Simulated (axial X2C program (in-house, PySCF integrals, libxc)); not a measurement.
# A two-component session on NiF⁺: properties at the nuclei

Wanted for NiF⁺: properties at the nuclei, at the two-component level.

The runs use an in-house X2C program for linear molecules on PySCF integrals; two-component X2C with atomic mean-field terms, Ni dyall-cv3z, F dyall-av3z.

All values are calculated.

**1. The job**

task.json reads:

```json
{"zs": [28, 9], "q": 1, "bas": ["dyall-cv3z", "dyall-av3z"], "r0": 1.74, "levels": ["PBE0", "HF", "BP86", "B3LYP", "r2SCAN"], "nst": 3}
```

Keys: zs atomic numbers; q charge; bas basis sets; r0 starting distance in Å; levels methods (HF also brings MP2); nst determinants followed.

Command:

```bash
python soeom.py task.json out
```

Nuclei are Gaussian, cores are contracted, and the Gaunt term is on.

**2. Expectation values, lowest determinant**

R = 1.674 Å. State: Ω = 1 (unpaired: ω = -1/2, ω = 3/2).

Output of the PBE0 run:

```text
two-component X2C + atomic mean field  PBE0
basis functions 159  fitting functions 872  grid points 5076
iter        total energy     max residual
   1      -1619.517324773     5.97e-05
   2      -1619.517324818     3.92e-05
   3      -1619.517324818     6.71e-05
   4      -1619.517324836     4.77e-05
   5      -1619.517324840     3.46e-05
   6      -1619.517324849     6.34e-06
converged
one-electron -2396.07976916  Coulomb 771.16158875  exact exchange -18.05021669  xc functional -55.75344184  nuclear repulsion 79.66108551  atomic mean-field constant -0.45657143
```

The highest occupied spinor is 44% F p, 44% Ni d, 9% Ni s.

| level | Eeff magnitude (GV/cm) | Ws magnitude Ni (kHz) | A∥/gI Ni (MHz) | qzz Ni (a.u.) | A∥/gI F (MHz) | qzz F (a.u.) |
| --- | --- | --- | --- | --- | --- | --- |
| PBE0 | 0.252 | 0.0444 | 166 | 2.02 | -46.2 | 0.30 |
| HF | 0.238 | 0.0465 | 140 | 1.46 | -2.56 | 0.77 |
| BP86 | 0.234 | 0.0392 | 168 | 2.22 | -83.2 | -0.05 |
| B3LYP | 0.234 | 0.0376 | 181 | 2.11 | -52.7 | 0.20 |
| r2SCAN | 0.249 | 0.0448 | 179 | 1.97 | -44 | 0.08 |

Eeff is the effective electric field on the electron dipole moment in this Ω state and Ws the scalar–pseudoscalar constant (defined with the proton number Z and per Ω); A∥ is the parallel hyperfine constant, which follows by multiplying with the nuclear g factor gI = μI/(I μN); qzz is the electric field gradient, eQq0 = 234.96 MHz × Q/barn × qzz. The operators were transformed with the bare-nucleus X2C matrices.

**3. Expectation values, a higher determinant**

R = 1.674 Å. State: Ω = 2 (unpaired: ω = 1/2, ω = 3/2), 0.09 eV above the lowest in the PBE0 search for states (made at or near this distance, with looser thresholds).

Output of the PBE0 run:

```text
two-component X2C + atomic mean field  PBE0
basis functions 159  fitting functions 872  grid points 5076
iter        total energy     max residual
   1      -1619.514015973     1.80e-05
   2      -1619.514015980     1.11e-05
   3      -1619.514015981     4.84e-06
converged
one-electron -2396.67389348  Coulomb 771.76769611  exact exchange -18.04976479  xc functional -55.76256791  nuclear repulsion 79.66108551  atomic mean-field constant -0.45657143
```

The highest occupied spinor is 55% F p, 42% Ni d, 2% Ni p.

| level | Eeff magnitude (GV/cm) | Ws magnitude Ni (kHz) | A∥/gI Ni (MHz) | qzz Ni (a.u.) | A∥/gI F (MHz) | qzz F (a.u.) |
| --- | --- | --- | --- | --- | --- | --- |
| PBE0 | 0.748 | 0.114 | 559 | 3.45 | 91.9 | 1.31 |
| HF | 0.605 | 0.0912 | 499 | 3.34 | 40.5 | 1.10 |
| BP86 | 0.763 | 0.119 | 586 | 3.37 | 109 | 1.32 |
| B3LYP | 0.734 | 0.112 | 569 | 3.48 | 98.6 | 1.29 |
| r2SCAN | 0.804 | 0.126 | 571 | 3.36 | 114 | 1.09 |

**4. Expectation values, a higher determinant**

R = 1.674 Å. State: Ω = 3 (unpaired: ω = 1/2, ω = 5/2), 0.14 eV above the lowest in the PBE0 search for states (made at or near this distance, with looser thresholds).

Output of the PBE0 run:

```text
two-component X2C + atomic mean field  PBE0
basis functions 159  fitting functions 872  grid points 5076
iter        total energy     max residual
   1      -1619.512109622     8.98e-05
   2      -1619.512109629     1.17e-05
   3      -1619.512109629     3.99e-05
   4      -1619.512109632     9.44e-06
converged
one-electron -2395.97962021  Coulomb 771.09025523  exact exchange -18.06571431  xc functional -55.76154443  nuclear repulsion 79.66108551  atomic mean-field constant -0.45657143
```

The highest occupied spinor is 74% F p, 23% Ni d, 3% Ni p.

| level | Eeff magnitude (GV/cm) | Ws magnitude Ni (kHz) | A∥/gI Ni (MHz) | qzz Ni (a.u.) | A∥/gI F (MHz) | qzz F (a.u.) |
| --- | --- | --- | --- | --- | --- | --- |
| PBE0 | 0.747 | 0.084 | 607 | -1.46 | 19.4 | 2.30 |
| HF | 0.58 | 0.0625 | 499 | -1.64 | 9.13 | 1.27 |
| BP86 | 0.8 | 0.0921 | 680 | -1.50 | 25 | 2.78 |
| B3LYP | 0.75 | 0.0849 | 629 | -1.46 | 20.9 | 2.43 |
| r2SCAN | 0.813 | 0.0932 | 658 | -1.48 | 22.4 | 2.47 |

**5. What came out**

```
                                  quantity                                value
                              lowest state  Ω = 1 (unpaired: ω = -1/2, ω = 3/2)
              Eeff magnitude (GV/cm), PBE0                                0.252
               Ws magnitude Ni (kHz), PBE0                               0.0444
                      A∥/gI Ni (MHz), PBE0                                  166
                       qzz Ni (a.u.), PBE0                                 2.02
                              higher state   Ω = 2 (unpaired: ω = 1/2, ω = 3/2)
Eeff magnitude (GV/cm), PBE0, higher state                                0.748
 Ws magnitude Ni (kHz), PBE0, higher state                                0.114
        A∥/gI Ni (MHz), PBE0, higher state                                  559
         qzz Ni (a.u.), PBE0, higher state                                 3.45
                              higher state   Ω = 3 (unpaired: ω = 1/2, ω = 5/2)
Eeff magnitude (GV/cm), PBE0, higher state                                0.747
 Ws magnitude Ni (kHz), PBE0, higher state                                0.084
        A∥/gI Ni (MHz), PBE0, higher state                                  607
         qzz Ni (a.u.), PBE0, higher state                                -1.46
```

What this shows: In the first state, the effective field runs from 0.234 to 0.252 GV/cm over the mean-field levels. The expectation values come from single determinants. Eeff is the effective electric field on the electron dipole moment in this Ω state and Ws the scalar–pseudoscalar constant (defined with the proton number Z and per Ω); A∥ is the parallel hyperfine constant, which follows by multiplying with the nuclear g factor gI = μI/(I μN); qzz is the electric field gradient, eQq0 = 234.96 MHz × Q/barn × qzz. The operators were transformed with the bare-nucleus X2C matrices. A second determinant lies within 0.1 eV, so which state is lowest is not settled.

Run times: 3 timed runs behind this (inputs of 2 atoms) took 2 to 2.3 s of wall time each, on one thread of Arm Neoverse V2. The hosts were shared with other jobs, which can slow a run.
